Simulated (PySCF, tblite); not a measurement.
# C8H7F3OS4, a complex of two parts: infrared bands, interaction energy and NMR shifts, part 3 of 3

tblite 0.8.0 and PySCF 2.14.0. Atoms count from 0, parts from 1.

## 6. NMR shieldings: KT3/STO-3G in acetonitrile

Job settings and geometry (Å):

```
{"job": {"kind": "nmr", "xc": "KT3", "basis": "STO-3G", "pop": false, "solvent": "acetonitrile"}, "charge": 0, "multiplicity": 1, "parts": [{"atoms": "0-13", "charge": 0, "multiplicity": 1}, {"atoms": "14-22", "charge": 0, "multiplicity": 1}]}
C      3.149395    -0.401306     0.904733
C      3.198911     0.105623    -0.323241
S      1.697972     0.489497    -1.119715
C      0.690675     0.043078     0.259577
S      1.580076    -0.647713     1.622642
C     -0.639557     0.229741     0.281946
S     -1.638478    -0.192472     1.678856
C     -3.110875     0.445253     0.994509
C     -3.059497     0.947057    -0.235367
S     -1.531784     0.932683    -1.070048
H      3.996256    -0.681942     1.501955
H      4.097691     0.299007    -0.878270
H     -3.987670     0.388759     1.611233
H     -3.892707     1.363021    -0.770044
O      1.570189     2.575367     4.274224
C      0.435037     2.353558     3.499674
C      0.443921     3.206320     2.228916
F      1.428523     2.887728     1.386648
F      0.600394     4.509809     2.528282
F     -0.706894     3.103503     1.551516
H      1.622607     3.505766     4.529539
H     -0.496909     2.582026     4.036475
H      0.439905     1.298088     3.213258
```

Method: GIAO KT3/STO-3G NMR shielding, non-relativistic, IEF-PCM acetonitrile.

Output:

```text
coarse grid: 23872 points
cycle   1  E = -2270.5748178804  dE =  2.313e+00  |g| = 8.659e-01  |ddm| = 7.115e+00
cycle   2  E = -2270.3503829237  dE =  2.244e-01  |g| = 1.299e+00  |ddm| = 2.831e+00
cycle   3  E = -2270.8196939141  dE = -4.693e-01  |g| = 6.705e-02  |ddm| = 1.753e+00
cycle   4  E = -2270.8206123889  dE = -9.185e-04  |g| = 4.405e-02  |ddm| = 1.601e-01
cycle   5  E = -2270.8212081355  dE = -5.957e-04  |g| = 1.026e-02  |ddm| = 7.480e-02
cycle   6  E = -2270.8212416234  dE = -3.349e-05  |g| = 3.809e-03  |ddm| = 2.210e-02
cycle   7  E = -2270.8212464961  dE = -4.873e-06  |g| = 1.076e-03  |ddm| = 7.035e-03
final grid: 220272 points
cycle   8  E = -2270.9481575398  dE =  7.627e-05  |g| = 2.977e-02  |ddm| = 8.322e-02
cycle   9  E = -2270.9478448648  dE =  3.127e-04  |g| = 4.232e-02  |ddm| = 1.066e-01
cycle  10  E = -2270.9484390319  dE = -5.942e-04  |g| = 5.617e-03  |ddm| = 6.716e-02
cycle  11  E = -2270.9484497893  dE = -1.076e-05  |g| = 1.005e-03  |ddm| = 9.646e-03
cycle  12  E = -2270.9484501133  dE = -3.240e-07  |g| = 2.746e-04  |ddm| = 1.940e-03
cycle  13  E = -2270.9484501370  dE = -2.375e-08  |g| = 8.260e-05  |ddm| = 5.558e-04
cycle  14  E = -2270.9484501395  dE = -2.435e-09  |g| = 1.609e-05  |ddm| = 1.540e-04
cycle  15  E = -2270.9484501396  dE = -9.004e-11  |g| = 5.337e-06  |ddm| = 3.231e-05
converged SCF energy = -2270.9484501396

GIAO shielding tensors (ppm)
atom      isotropic    diamagn.    paramagn.     s11        s22        s33       span
  0 C      134.516     258.648    -124.132     84.513    138.818    180.218     95.705
  1 C      134.063     258.492    -124.429     84.341    137.982    179.867     95.526
  2 S      578.379    1046.451    -468.072    490.269    569.857    675.010    184.741
  3 C      133.552     263.582    -130.030     96.631    148.341    155.685     59.054
  4 S      579.508    1046.440    -466.933    492.676    567.535    678.313    185.637
  5 C      133.127     263.673    -130.546     96.183    147.966    155.233     59.050
  6 S      576.014    1046.808    -470.794    488.785    565.555    673.703    184.918
  7 C      134.336     258.961    -124.625     84.445    138.590    179.972     95.527
  8 C      134.373     258.728    -124.355     84.640    138.440    180.040     95.400
  9 S      578.197    1046.562    -468.365    491.563    568.710    674.317    182.754
 10 H       27.778      29.488      -1.710     23.915     26.601     32.818      8.904
 11 H       27.800      29.820      -2.021     23.798     26.516     33.085      9.287
 12 H       27.856      29.867      -2.011     23.913     26.731     32.923      9.011
 13 H       27.854      30.021      -2.167     23.810     26.595     33.157      9.348
 14 O      342.799     371.015     -28.216    299.515    332.122    396.762     97.247
 15 C      182.185     251.614     -69.429    163.626    170.471    212.458     48.832
 16 C      135.159     255.715    -120.556    108.413    145.187    151.877     43.464
 17 F      379.365     460.006     -80.641    338.541    384.286    415.268     76.727
 18 F      382.152     451.932     -69.781    347.188    383.242    416.025     68.836
 19 F      376.105     460.216     -84.111    339.562    380.144    408.611     69.049
 20 H       33.947      27.359       6.588     24.835     31.859     45.148     20.313
 21 H       30.697      29.112       1.585     26.440     29.142     36.509     10.069
 22 H       30.139      33.545      -3.406     24.948     27.534     37.935     12.987

== part 1 alone, relaxed ==
coarse grid: 15496 points
cycle   1  E = -1818.5751643900  dE =  1.146e+00  |g| = 1.286e-01  |ddm| = 6.012e+00
cycle   2  E = -1818.5777757137  dE = -2.611e-03  |g| = 1.260e-01  |ddm| = 5.266e-01
cycle   3  E = -1818.5827281037  dE = -4.952e-03  |g| = 5.437e-02  |ddm| = 2.978e-01
cycle   4  E = -1818.5838167339  dE = -1.089e-03  |g| = 5.429e-03  |ddm| = 9.432e-02
cycle   5  E = -1818.5838283440  dE = -1.161e-05  |g| = 1.820e-03  |ddm| = 1.339e-02
cycle   6  E = -1818.5838296010  dE = -1.257e-06  |g| = 1.315e-04  |ddm| = 3.078e-03
final grid: 135720 points
cycle   7  E = -1818.7261565012  dE =  5.895e-05  |g| = 1.889e-02  |ddm| = 5.617e-02
cycle   8  E = -1818.7259247722  dE =  2.317e-04  |g| = 3.120e-02  |ddm| = 8.382e-02
cycle   9  E = -1818.7262896903  dE = -3.649e-04  |g| = 2.020e-03  |ddm| = 5.245e-02
cycle  10  E = -1818.7262913008  dE = -1.610e-06  |g| = 6.001e-05  |ddm| = 3.675e-03
cycle  11  E = -1818.7262913013  dE = -4.384e-10  |g| = 5.743e-05  |ddm| = 1.831e-04
cycle  12  E = -1818.7262913023  dE = -1.097e-09  |g| = 1.055e-05  |ddm| = 1.012e-04
cycle  13  E = -1818.7262913024  dE = -3.820e-11  |g| = 2.702e-06  |ddm| = 2.233e-05
converged SCF energy = -1818.7262913024

GIAO shielding tensors (ppm)
atom      isotropic    diamagn.    paramagn.     s11        s22        s33       span
  0 C      134.161     257.875    -123.714     84.345    139.051    179.086     94.740
  1 C      134.170     257.920    -123.751     84.262    139.006    179.242     94.981
  2 S      576.317    1045.434    -469.117    490.967    563.790    674.194    183.228
  3 C      133.278     262.046    -128.769     97.483    150.509    151.841     54.358
  4 S      576.724    1045.404    -468.680    491.205    564.958    674.008    182.803
  5 C      133.302     262.044    -128.742     97.487    150.533    151.887     54.400
  6 S      576.672    1045.406    -468.734    491.400    564.720    673.895    182.495
  7 C      134.133     257.885    -123.752     84.311    139.031    179.056     94.745
  8 C      134.149     257.928    -123.779     84.213    138.994    179.239     95.025
  9 S      576.190    1045.434    -469.244    491.138    563.403    674.029    182.891
 10 H       27.843      29.252      -1.409     23.731     26.971     32.827      9.095
 11 H       27.839      29.268      -1.429     23.736     26.969     32.813      9.077
 12 H       27.840      29.253      -1.413     23.730     26.969     32.822      9.091
 13 H       27.837      29.267      -1.431     23.736     26.966     32.808      9.071

== part 2 alone, relaxed ==
coarse grid: 8376 points
cycle   1  E = -451.9973054294  dE =  1.135e+00  |g| = 8.604e-01  |ddm| = 3.784e+00
cycle   2  E = -451.7675353822  dE =  2.298e-01  |g| = 1.297e+00  |ddm| = 2.805e+00
cycle   3  E = -452.2363989616  dE = -4.689e-01  |g| = 6.285e-02  |ddm| = 1.747e+00
cycle   4  E = -452.2372376716  dE = -8.387e-04  |g| = 3.853e-02  |ddm| = 1.376e-01
cycle   5  E = -452.2376925355  dE = -4.549e-04  |g| = 3.119e-03  |ddm| = 5.558e-02
cycle   6  E = -452.2376957114  dE = -3.176e-06  |g| = 1.039e-03  |ddm| = 6.343e-03
final grid: 84552 points
cycle   7  E = -452.2213634675  dE =  1.945e-05  |g| = 2.362e-02  |ddm| = 6.385e-02
cycle   8  E = -452.2212854690  dE =  7.800e-05  |g| = 2.881e-02  |ddm| = 6.800e-02
cycle   9  E = -452.2215312230  dE = -2.458e-04  |g| = 1.405e-03  |ddm| = 3.704e-02
cycle  10  E = -452.2215318916  dE = -6.685e-07  |g| = 1.235e-04  |ddm| = 2.265e-03
cycle  11  E = -452.2215318965  dE = -4.880e-09  |g| = 4.404e-05  |ddm| = 2.655e-04
cycle  12  E = -452.2215318971  dE = -6.312e-10  |g| = 2.909e-06  |ddm| = 6.738e-05
converged SCF energy = -452.2215318971

GIAO shielding tensors (ppm)
atom      isotropic    diamagn.    paramagn.     s11        s22        s33       span
  0 O      342.862     372.787     -29.925    298.631    333.084    396.872     98.241
  1 C      182.082     247.417     -65.336    162.954    171.527    211.763     48.809
  2 C      135.076     254.620    -119.544    110.261    145.913    149.054     38.792
  3 F      379.281     454.442     -75.162    339.582    387.081    411.179     71.597
  4 F      382.297     455.448     -73.151    345.793    384.230    416.868     71.075
  5 F      376.057     454.494     -78.437    340.796    382.683    404.691     63.895
  6 H       33.886      29.144       4.743     25.364     32.574     43.722     18.358
  7 H       30.610      30.221       0.390     26.010     28.887     36.934     10.924
  8 H       30.407      29.844       0.563     25.937     28.667     36.617     10.681
```

Run time: 36 s. Hardware: 1 thread of Arm Neoverse V1, shared host; peak memory 1.1 GiB.

A minimal basis is unusable here, so the run is left out of the summary.

## 7. Results

The summary covers parts 1 to 3.

| quantity | value |
| --- | --- |
| binding energy (GFN2-xTB) | -4.89 kcal/mol |
| strongest single infrared mode (GFN2-xTB) | 1087 cm⁻¹ |
| interaction energy, counterpoise (PBE0-D3(BJ)/def2-SVP) | -2.86 kcal/mol |
| superposition error | 3.24 kcal/mol |
| binding energy (with deformation) | -2.80 kcal/mol |
| ΔG of binding, 298 K, 1 atm (xTB thermal terms) | +9.0 kcal/mol |
| 13C shifts against TMS (PBE0/pcSseg-1) | 133.9, 127.1, 126.9, 124.8, 124.3, 119.2, 118.2, 68.5 ppm |
| 1H shifts against TMS (PBE0/pcSseg-1) | 5.99, 5.98, 5.96, 5.85, 5.47, 3.95, 0.89 ppm |
| 33S shifts against CS2 (PBE0/pcSseg-1) | 186, 186, 183, 181 ppm |
| 17O shifts against H2O (PBE0/pcSseg-1) | 13.9 ppm |
| 19F shifts against CFCl3 (PBE0/pcSseg-1) | -91.3, -94.5, -97.8 ppm |
| largest proton shift on binding | H22, +1.26 ppm |
| runs | 5, of which 0 failed and 1 ended on unsound input |

**Reading.** In the structure that the search hands on, at its xTB geometry, the leading contact, judged by the atoms' radii, is H22···S4 (weak hydrogen bond, 2.76 Å). No mode is imaginary at GFN2-xTB; the softest lies at 9 cm⁻¹. The attractive terms split as orbital 41 %, dispersion 40 %, electrostatic 20 %, against 4.29 kcal/mol of Pauli repulsion. The terms sum to the uncorrected energy, so the orbital term holds the superposition error. The superposition error is 113 % of the corrected value, so this basis is small for the task. With harmonic xTB thermal terms the free energy of binding in the gas phase is about +9.0 kcal/mol; soft modes make that rough. The geometry is that of tight binding, not a minimum at this level, so the binding values are rough. On binding (GIAO PBE0/pcSseg-1 NMR shielding, non-relativistic, gas phase), H22 moves most among the protons, 1.26 ppm downfield.
